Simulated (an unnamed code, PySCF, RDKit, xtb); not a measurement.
**Solving CH2F2OSi+, step by step**

Given the formula CH2F2OSi+ (charge +1, odd number of electrons) and nothing else, which arrangement of the atoms is the most stable in the gas at 298.15 K, and what are its properties?

The funnel: GFN2-xTB relaxations, single points with a density functional, relaxations at B3LYP-D3(BJ)/def2-SVP, harmonic vibrations, and a last energy at a higher level. All values are calculated.

6 further runs of the same task are left out: 6 set aside as unsound or not needed.

## 1. Candidates

A program enumerates the bonding patterns with one Lewis structure each (two rings at most, one unusual centre or charged pair), with their diastereomers. O–O, O–halogen and N–halogen bonds and N–N–N chains are not drawn. That gives 37 candidates.

c053 [O][SiH+]C(F)F; c093 [OH2+][C]=[Si](F)F; c143 F[C@@H]1[OH+][Si]1F; c224 [O]C[Si+](F)F; c248 [O]C(F)(F)[SiH2+]; c263 FC(F)[O+]=[SiH]; c269 [O][C+](F)[SiH2]F; c271 [O][SiH2][C+](F)F; c274 [O][CH+][SiH](F)F; c285 F[CH]O[SiH+]F; c290 [OH2+]/[Si](F)=[C]\F; c333 [CH]=[O+][SiH](F)F; c341 F[CH][OH+][Si]F; c356 O[CH][Si+](F)F; c372 [OH+]=[Si]C(F)F; c382 [OH2+]/[Si](F)=[C]/F; c429 F[C]1[OH+][Si@@H]1F; c442 [O][Si+](F)CF; c472 O[SiH+][C](F)F; c497 O[Si+](F)[CH]F; c510 [OH2+]/C(F)=[Si]/F; c528 FC1(F)[OH+][SiH]1; c535 F[Si]1(F)[CH][OH+]1; c558 [O][C@H](F)[SiH+]F; c591 FC/[O+]=[Si]\F; c608 [OH2+][Si]=C(F)F; c610 [CH2]O[Si+](F)F; c705 O[C](F)[SiH+]F; c713 [OH2+]/C(F)=[Si]\F; c732 FC/[O+]=[Si]/F; c737 [O][Si@H](F)[CH+]F; c799 F[C](F)[OH+][SiH]; c847 F/[C]=[O+]\[SiH2]F; c863 [CH2+][Si]([O])(F)F; c921 [OH+]=[C][SiH](F)F; c926 F/[C]=[O+]/[SiH2]F; c980 F[C](F)O[SiH2+].

Candidates are built by distance geometry, with a force field where one applies, in up to four conformers (letters a to d). 16 starts with atoms placed at random are added, to find patterns that the rules miss.

## 2. First filter: tight binding

All 100 starts are relaxed the same way. One of them, c271b (enumerated, embedded by distance geometry and UFF), in full:

Input file start.xyz:

```xyz
7
c271b
C     -0.153643    -0.567372     1.623127
F     -0.779524    -0.264072     2.664473
F     -0.496870    -1.556849     0.829927
O      2.172677     0.717722     2.341814
Si     1.034469     0.370815     0.931550
H      1.761572     0.517112    -0.096070
H      0.246864     1.812715     1.141998
```

Run with:

```console
xtb start.xyz --gfn 2 --opt --chrg 1 --uhf 1
```

The log of the run, shortened:

```text
* xtb version 6.7.1
[...]
          :  # basis functions                  28          :
[...]
          :  # electrons                        29          :
[...]
          :  Hamiltonian                  GFN2-xTB          :
[...]
          :  net charge                          1          :
          :  unpaired electrons                  1          :
[...]
   *** convergence criteria satisfied after 15 iterations ***
[...]
   *** GEOMETRY OPTIMIZATION CONVERGED AFTER 27 ITERATIONS ***
[...]
   *** convergence criteria satisfied after 3 iterations ***
[...]
         ::                     SUMMARY                     ::
         :::::::::::::::::::::::::::::::::::::::::::::::::::::
         :: total energy             -17.826838745676 Eh    ::
         :: gradient norm              0.000525713888 Eh/a0 ::
         :: HOMO-LUMO gap              1.737118689358 eV    ::
         ::.................................................::
         :: SCC energy               -17.921215819959 Eh    ::
         :: -> isotropic ES            0.153535481692 Eh    ::
         :: -> anisotropic ES          0.001200799425 Eh    ::
         :: -> anisotropic XC         -0.015938437524 Eh    ::
         :: -> dispersion             -0.002654563099 Eh    ::
         :: repulsion energy           0.094377074282 Eh    ::
         :: add. restraining           0.000000000000 Eh    ::
         :: total charge               1.000000000000 e     ::
         :::::::::::::::::::::::::::::::::::::::::::::::::::::
[...]
        15        1.0000           -0.6587422             -17.9253 (HOMO)
        16                         -0.5949043             -16.1882 (LUMO)
[...]
          | TOTAL ENERGY              -17.826838745676 Eh   |
          | GRADIENT NORM               0.000525713888 Eh/α |
          | HOMO-LUMO GAP               1.737118689358 eV   |
           -------------------------------------------------
[...]
```

## 3. The minima found

100 of the 100 relaxations converged; 50 ended on a minimum already found. 50 distinct structures remain, the lowest 22 here:

| label | start | SMILES after | spin | energy (kcal/mol) | note |
| --- | --- | --- | --- | --- | --- |
| c610b | drawn | [CH2][O][Si]([F])[F] ‡ | doublet | 0.0 |  |
| c737a | drawn | F[CH]O[SiH+]F | doublet | 8.5 | bonds changed |
| c535b | drawn and random | O[CH][Si+](F)F | doublet | 8.9 | bonds changed |
| c285b | drawn and random | F[CH]O[SiH+]F | doublet | 9.2 |  |
| c356c | drawn | O[CH][Si+](F)F | doublet | 10.0 |  |
| c274a | drawn | [O][CH+][SiH](F)F | doublet | 15.6 |  |
| c477 | random and drawn | [CH]=[O+][SiH](F)F | doublet | 16.1 |  |
| c497b | drawn | [OH][Si]([F])[CH][F] ‡ | doublet | 16.5 |  |
| c333b | drawn | [CH]=[O+][SiH](F)F | doublet | 17.3 |  |
| c732b | drawn | FC/[O+]=[Si]/F | doublet | 20.1 |  |
| c863b | drawn | [F][Si]1([F])[CH2][O]1 ‡ | doublet | 20.3 | bonds changed |
| c591b | drawn | FC/[O+]=[Si]\F | doublet | 20.5 |  |
| c287 | random | [CH][O].[F][SiH][F] ‡ | doublet | 28.7 | fell apart |
| c705c | drawn | O[C](F)[SiH+]F | doublet | 29.3 |  |
| c705a | drawn | O[C](F)[SiH+]F | doublet | 29.8 |  |
| c858 | random and drawn | FC(F)[O+]=[SiH] | doublet | 34.5 |  |
| c442b | drawn | [O][Si]([F])[CH2][F] ‡ | doublet | 36.7 |  |
| c980b | drawn | F[C](F)O[SiH2+] | doublet | 36.9 |  |
| c248a | drawn | F[C](F)O[SiH2+] | doublet | 37.0 | bonds changed |
| c321 | random | [O][Si]([F])[CH2][F] ‡ | doublet | 37.5 |  |
| c921b | drawn | [OH+]=[C][SiH](F)F | doublet | 37.7 |  |
| c847a | drawn | F/[C]=[O+]\[SiH2]F | doublet | 39.5 |  |

‡ marks the bonded skeleton alone, with all bonds drawn single: no Lewis structure was assigned that passes a check against the bond lengths.

GFN2-xTB has no spin polarisation, so it can't rank spin states and is rough for open shells.

## 4. Second filter: single points

A choice of the minima (the low ones first, few conformers of a pattern, up to a cap) and the lowest that fell apart get a single point at r2SCAN-D4/def2-SVP on the tight-binding geometry, and one at HF/STO-3G for comparison. The first, c610b:

Input file input.yaml:

```yaml
crystal:
  periodic: [false, false, false]
  atoms:
    - symbol: C
      position_ang: [-1.437132, 1.792860, 1.338192]
    - symbol: F
      position_ang: [-0.157266, 4.063835, -1.467032]
    - symbol: F
      position_ang: [-0.637512, 1.722715, -2.518473]
    - symbol: O
      position_ang: [-1.120658, 1.928885, 0.053908]
    - symbol: Si
      position_ang: [-0.633021, 2.605794, -1.249685]
    - symbol: H
      position_ang: [-1.349314, 2.627596, 2.014662]
    - symbol: H
      position_ang: [-1.778355, 0.815026, 1.641207]
basis:
  gaussian:
    orbitals: def2-SVP
total_charge: 1
magnetization:
  spin_polarized: true
  initial_magnetization: 1
hamiltonian:
  xc: {name: r2SCAN}
  dispersion: d4
scf:
  lower_state_search: off
output: {orbitals: {seedname: orbitals}}
```

Run with:

```console
dft run input.yaml --threads 2 --pin off --max-ram 4350MiB --events-out events.jsonl --progress --plain --runs-dir runs
```

The log of the run, shortened:

```text
Warning: RAYON_NUM_THREADS=2 ignored (pool sized by the plan → 2); use --threads N
Functional definition: r2SCAN
  name "r2SCAN"
[...]
909 factors; their error is unknown
[...]
mean field -16406.83509702 eV, -602.9400688633 hartree, gradient 7.4e-6 eV, S^2 0.758680; 0 other end points of the search recorded, 0 dependent functions left out
reference -16406.83510616 eV, -602.9400691992 hartree; 24, 23 occupied and 60, 61 virtual orbitals, 909 factors
Total energy: -16406.86143333 eV, -602.9410367049 hartree
Checks for a lower state left out: stability, starts, cluster_reference, orbital_swaps, neighbouring_geometries, increment
```

Wall time 1.1 s (2 threads of Intel Xeon 6975P-C (Granite Rapids), shared host).

Relative energies in kcal/mol, each column from its lowest structure that stays in one piece:

```
label                    SMILES     spin  GFN2-xTB  HF/STO-3G  r2SCAN-D4/def2-SVP
c535b            O[CH][Si+](F)F  doublet       8.9       10.2                 0.0
c356c            O[CH][Si+](F)F  doublet      10.0       18.1                 3.1
c333b        [CH]=[O+][SiH](F)F  doublet      17.3        4.6                 3.9
c610b    [CH2][O][Si]([F])[F] ‡  doublet       0.0       13.1                 4.4
 c477        [CH]=[O+][SiH](F)F  doublet      16.1        7.3                 5.3
c274a         [O][CH+][SiH](F)F  doublet      15.6       20.5                 6.6
c863b  [F][Si]1([F])[CH2][O]1 ‡  doublet      20.3       17.4                 7.7
c497b    [OH][Si]([F])[CH][F] ‡  doublet      16.5       12.7                11.9
c591b            FC/[O+]=[Si]\F  doublet      20.5        6.0                23.7
c732b            FC/[O+]=[Si]/F  doublet      20.1        0.0                25.0
c285b             F[CH]O[SiH+]F  doublet       9.2       20.5                28.3
c737a             F[CH]O[SiH+]F  doublet       8.5       21.3                30.6
c705a            O[C](F)[SiH+]F  doublet      29.8       23.5                31.2
c705c            O[C](F)[SiH+]F  doublet      29.3       24.5                31.3
 c287     [CH][O].[F][SiH][F] ‡  doublet      28.7       81.5                35.0
```

‡ marks the bonded skeleton alone, with all bonds drawn single: no Lewis structure was assigned that passes a check against the bond lengths.

## 5. Patterns that tight binding lost

Some ordinary bonding patterns rearranged or fell apart under GFN2-xTB. Their starts are relaxed at r2SCAN-D4/def2-SVP instead (label ending in r). The first, c248ar:

Input file input.yaml:

```yaml
crystal:
  periodic: [false, false, false]
  atoms:
    - {symbol: C, position_ang: [0.715281, 1.028378, 0.605633]}
    - {symbol: F, position_ang: [1.061249, 0.307414, 1.743983]}
    - {symbol: F, position_ang: [1.609440, 1.965447, 0.485171]}
    - {symbol: O, position_ang: [-0.461475, 1.504765, 0.827701]}
    - {symbol: Si, position_ang: [0.873759, -0.149387, -0.817981]}
    - {symbol: H, position_ang: [0.134608, -1.438394, -0.728800]}
    - {symbol: H, position_ang: [0.743546, 0.433207, -2.210812]}
basis:
  gaussian:
    orbitals: def2-SVP
total_charge: 1
magnetization:
  spin_polarized: true
  initial_magnetization: 1
hamiltonian:
  xc: {name: r2SCAN}
  dispersion: d4
relax:
  f_tol: 0.01
output:
  orbitals: {seedname: orbitals}
```

Run with:

```console
dft run input.yaml --threads 2 --pin off --max-ram 4350MiB --events-out events.jsonl --progress --plain --runs-dir runs
```

The log of the run, shortened:

```text
Warning: RAYON_NUM_THREADS=2 ignored (pool sized by the plan → 2); use --threads N
[...]
[... 2 set-up lines as earlier in the session ...]
[...]
909 factors; their error is unknown
[...]
mean field -16401.18242826 eV, -602.7323371180 hartree, gradient 1.7e-6 eV, S^2 0.761984; 5 other end points of the search recorded, 0 dependent functions left out
[...]
reference -16401.18243599 eV, -602.7323374020 hartree; 24, 23 occupied and 60, 61 virtual orbitals, 909 factors
[...]
Atom 2 at     1.681761     2.111926     0.680978 Å, force     0.001394    -0.000759     0.001056 eV/Å
Atom 3 at    -0.229434     1.015160     0.262398 Å, force     0.000211    -0.002792    -0.003308 eV/Å
Atom 4 at     0.415429    -0.084736    -0.926044 Å, force    -0.001489     0.003155     0.003403 eV/Å
Atom 5 at     0.027601    -1.482036    -0.667652 Å, force     0.000597     0.000495    -0.000511 eV/Å
Atom 6 at     0.684255     0.574933    -2.215288 Å, force    -0.000217    -0.000542     0.000087 eV/Å
Dipole moment:    -0.088942    -0.552070    -0.771057 e Å
```

It took 41 s on 2 threads of Intel Xeon 6975P-C (Granite Rapids), shared host.

Energies at r2SCAN-D4/def2-SVP after that relaxation, from the lowest structure of the screen (which was not relaxed at this level):

| label | SMILES | spin | energy (kcal/mol) |
| --- | --- | --- | --- |
| c248ar | [F][C]1([F])[O][SiH2]1 ‡ | doublet | 66.3 |
| c558ar | [F][CH]1[O][SiH]1[F] ‡ | doublet | 32.6 |
| c143ar | F[C@@H]1[OH+][Si]1F | doublet | 39.8 |

‡ marks the bonded skeleton alone, with all bonds drawn single: no Lewis structure was assigned that passes a check against the bond lengths.

## 6. Third filter: density-functional geometries

6 candidates are relaxed at B3LYP-D3(BJ)/def2-SVP (chosen among the lowest in one piece). The first, c535b:

Input file input.yaml:

```yaml
crystal:
  periodic: [false, false, false]
  atoms:
    - symbol: C
      position_ang: [0.456139, 0.520955, -0.656084]
    - symbol: F
      position_ang: [1.211066, 0.298944, 2.304139]
    - symbol: F
      position_ang: [1.413505, 2.573099, 1.230514]
    - symbol: O
      position_ang: [0.130892, -0.736365, -0.842950]
    - symbol: Si
      position_ang: [1.021687, 1.086414, 0.977949]
    - symbol: H
      position_ang: [0.391506, 1.236216, -1.479342]
    - symbol: H
      position_ang: [-0.161374, -0.965154, -1.743840]
basis:
  gaussian: {orbitals: def2-SVP}
total_charge: 1
magnetization: {spin_polarized: true, initial_magnetization: 1}
hamiltonian: {xc: {name: B3LYP}, dispersion: d3bj}
relax: {f_tol: 0.003}
```

Run with:

```console
dft run input.yaml --threads 2 --pin off --max-ram 4350MiB --events-out events.jsonl --progress --plain --runs-dir runs
```

The log of the run, shortened:

```text
Warning: RAYON_NUM_THREADS=2 ignored (pool sized by the plan → 2); use --threads N
[...]
Functional definition: B3LYP
  name "B3LYP"
[...]
865 factors; integrals over basis functions are off by at most 3.0e-4 eV
[...]
mean field -16412.00725126 eV, -603.1301420256 hartree, gradient 3.0e-5 eV, S^2 0.751812; 0 other end points of the search recorded, 0 dependent functions left out
[...]
Atom 2 at     1.404995     2.612636     1.163824 Å, force     0.000195    -0.001259     0.001476 eV/Å
Atom 3 at     0.149211    -0.727791    -0.786962 Å, force    -0.000335    -0.001721    -0.000265 eV/Å
Atom 4 at     1.022671     1.102802     0.966379 Å, force     0.000035     0.002293    -0.001642 eV/Å
Atom 5 at     0.397729     1.250686    -1.461343 Å, force     0.000145    -0.000513     0.000531 eV/Å
Atom 6 at    -0.143785    -0.946412    -1.693143 Å, force     0.000141    -0.000297     0.000593 eV/Å
Dipole moment:    -0.278276    -0.146259    -0.910250 e Å
```

Run time: 10 s. Hardware: 2 threads of Intel Xeon 6975P-C (Granite Rapids), shared host.

Energy change by step (eV): 0.0000, -0.0480, -0.0783, -0.0825, -0.0829, -0.0835, -0.0835.

After the run. Bond lengths: C1–O4 1.310 Å, C1–Si5 1.785 Å, F2–Si5 1.568 Å, F3–Si5 1.570 Å, C1–H6 1.099 Å, O4–H7 0.977 Å. Angles: O4–C1–Si5 119.3°, C1–Si5–F2 124.4°, C1–Si5–F3 119.7°, F2–Si5–F3 115.9°, C1–O4–H7 113.5°, O4–C1–H6 121.5°, Si5–C1–H6 119.2°.

## 7. After refinement

```csv
label,spin,r2SCAN-D4/def2-SVP (kcal/mol),"B3LYP-D3(BJ)/def2-SVP, relaxed (kcal/mol)",time
c610b,doublet,4.4,0.0,44 s
c535b,doublet,0.0,10.2,10 s
c333b,doublet,3.9,10.6,18 s
c477,doublet,5.3,12.5,15 s
c356c,doublet,3.1,13.5,13 s
c274a,doublet,6.6,14.6,16 s
```

c610b: Bond lengths: C1–O4 1.240 Å, F2–Si5 1.599 Å, F3–Si5 1.586 Å, O4–Si5 1.839 Å, C1–H6 1.106 Å, C1–H7 1.104 Å. Angles: C1–O4–Si5 129.8°, F2–Si5–F3 113.5°, F2–Si5–O4 99.3°, F3–Si5–O4 100.4°, O4–C1–H6 121.2°, O4–C1–H7 117.7°, H6–C1–H7 121.1°.

c535b: Bond lengths: C1–O4 1.310 Å, C1–Si5 1.785 Å, F2–Si5 1.568 Å, F3–Si5 1.570 Å, C1–H6 1.099 Å, O4–H7 0.977 Å. Angles: O4–C1–Si5 119.3°, C1–Si5–F2 124.4°, C1–Si5–F3 119.7°, F2–Si5–F3 115.9°, C1–O4–H7 113.5°, O4–C1–H6 121.5°, Si5–C1–H6 119.2°.

c333b: Bond lengths: C1–O4 1.206 Å, F2–Si5 1.580 Å, F3–Si5 1.576 Å, O4–Si5 1.869 Å, C1–H6 1.117 Å, Si5–H7 1.454 Å. Angles: C1–O4–Si5 136.0°, F2–Si5–F3 113.7°, F2–Si5–O4 100.2°, F3–Si5–O4 99.0°, O4–C1–H6 125.5°, F2–Si5–H7 117.9°, F3–Si5–H7 118.0°, O4–Si5–H7 103.2°.

c477: Bond lengths: C1–O4 1.203 Å, F2–Si5 1.576 Å, F3–Si5 1.583 Å, O4–Si5 1.864 Å, Si5–H6 1.454 Å, C1–H7 1.119 Å. Angles: C1–O4–Si5 141.6°, F2–Si5–F3 113.4°, F2–Si5–O4 99.4°, F3–Si5–O4 98.9°, O4–C1–H7 128.9°, F2–Si5–H6 118.3°, F3–Si5–H6 117.9°, O4–Si5–H6 103.9°.

## 8. Harmonic analysis of the finalists

The lowest few in one piece go on as finalists (c477, c356c, c274a drop out). Harmonic vibrations at B3LYP-D3(BJ)/def2-SVP test each finalist and give the zero-point energy and the thermal terms. The first, c610b:

Input file input.yaml:

```yaml
crystal:
  periodic: [false, false, false]
  atoms:
    - {symbol: C, position_ang: [-1.390111, 1.832759, 1.131637]}
    - {symbol: F, position_ang: [-0.451804, 3.899914, -0.770221]}
    - {symbol: F, position_ang: [-1.028162, 1.977483, -2.522174]}
    - {symbol: O, position_ang: [-0.900832, 1.450543, 0.058123]}
    - {symbol: Si, position_ang: [-0.127258, 2.425398, -1.295754]}
    - {symbol: H, position_ang: [-1.436842, 2.907180, 1.389802]}
    - {symbol: H, position_ang: [-1.778248, 1.063434, 1.821367]}
basis:
  gaussian:
    orbitals: def2-SVP
magnetization:
  spin_polarized: true
  initial_magnetization: 1
hamiltonian:
  xc: {name: B3LYP}
  dispersion: d3bj
scf:
  lower_state_search: "off"
total_charge: 1
phonons: {}
```

Run with:

```console
dft run input.yaml --threads 2 --pin off --max-ram 4350MiB --events-out events.jsonl --progress --plain --runs-dir runs
```

The log of the run, shortened:

```text
Warning: RAYON_NUM_THREADS=2 ignored (pool sized by the plan → 2); use --threads N
[... 2 set-up lines as earlier in the session ...]
[...]
865 factors; integrals over basis functions are off by at most 3.4e-4 eV
[...]
mean field -16412.53322990 eV, -603.1494713842 hartree, gradient 3.6e-6 eV, S^2 0.751170; 0 other end points of the search recorded, 0 dependent functions left out
[...]
Atom 5 at    -1.436842     2.907180     1.389802 Å, force    -0.000134     0.000496    -0.000051 eV/Å
Atom 6 at    -1.778248     1.063434     1.821367 Å, force    -0.000293     0.000011    -0.000162 eV/Å
Dipole moment:     0.008183    -0.299047     1.054258 e Å
Vibrations: 97.25 155.86 234.85 291.95 363.67 444.46 520.50 884.02 1026.76 1229.29 1239.02 1479.98 1687.32 3052.47 3198.42 cm⁻¹, zero-point energy 0.986034 eV
Checks for a lower state left out: stability, starts, cluster_reference, orbital_swaps, neighbouring_geometries, increment
```

It took 37 s on 2 threads of Intel Xeon 6975P-C (Granite Rapids), shared host.

## 9. Thermal terms of the finalists

At 298.15 K and 1 atm, ideal gas, rigid rotor and harmonic oscillator:

```
label                  SMILES     spin  point group  lowest mode (cm⁻¹)  zero-point (kcal/mol)  G − E (kcal/mol)
c610b  [CH2][O][Si]([F])[F] ‡  doublet           C1                  97                   22.7               3.1
c535b          O[CH][Si+](F)F  doublet           Cs                 135                   23.0               3.8
c333b      [CH]=[O+][SiH](F)F  doublet           C1                  62                   19.9               0.0
```

Chiral structures get −RT ln 2 for their mirror image.

‡ marks the bonded skeleton alone, with all bonds drawn single: no Lewis structure was assigned that passes a check against the bond lengths.

## 10. Last filter: a higher level

Single points at CCSD(T)/def2-SVP + MP2/def2-TZVPP - MP2/def2-SVP on the refined geometries decide the order.

c610b, CCSD(T)/def2-SVP:

Input file input.yaml:

```yaml
crystal:
  periodic: [false, false, false]
  atoms:
    - symbol: C
      position_ang: [-1.390111, 1.832759, 1.131637]
    - symbol: F
      position_ang: [-0.451804, 3.899914, -0.770221]
    - symbol: F
      position_ang: [-1.028162, 1.977483, -2.522174]
    - symbol: O
      position_ang: [-0.900832, 1.450543, 0.058123]
    - symbol: Si
      position_ang: [-0.127258, 2.425398, -1.295754]
    - symbol: H
      position_ang: [-1.436842, 2.907180, 1.389802]
    - symbol: H
      position_ang: [-1.778248, 1.063434, 1.821367]
basis:
  gaussian:
    orbitals: def2-SVP
total_charge: 1
magnetization:
  spin_polarized: true
  initial_magnetization: 1
correlation:
  method: ccsd_t
  frozen_orbitals: {O: 1, H: 0, F: 1, Si: 5, C: 1}
scf:
  omitted_lower_state_checks: [cluster_reference]
```

Run with:

```console
dft run input.yaml --threads 2 --pin off --max-ram 4350MiB --events-out events.jsonl --progress --plain --runs-dir runs
```

The log of the run, shortened:

```text
Warning: RAYON_NUM_THREADS=2 ignored (pool sized by the plan → 2); use --threads N
Functional definition: HF
  name "HF"
[...]
800 factors; integrals over basis functions are off by at most 1.1e-3 eV
[...]
mean field -16358.56153517 eV, -601.1660481863 hartree, gradient 2.4e-6 eV, S^2 0.752116; 0 other end points of the search recorded, 0 dependent functions left out
9 core orbitals not correlated: weight in the atoms' cores, before any rotation towards them, 1.000 or more for the frozen orbitals, at most 0.000 for the correlated occupied ones
reference -16358.56153517 eV, -601.1660481863 hartree; 15, 14 occupied and 60, 61 virtual orbitals, 800 factors
second order -20.08813190 eV of doubles, -0.00000000 eV of singles
cycle   1  -20.00774133 eV  change    8.0e-2 eV  update   1.2e-1
[...]
cycle  12  -20.67782644 eV  change   -1.0e-5 eV  update   1.5e-5
perturbative correction -0.47517255 eV, -0.0174622691 hartree
Total energy: -16379.71453416 eV, -601.9434065610 hartree
Checks for a lower state left out: cluster_reference
```

It took 8.1 s on 2 threads of Intel Xeon 6975P-C (Granite Rapids), shared host; peak memory 0.57 GiB.

[end of part 1 of 2]
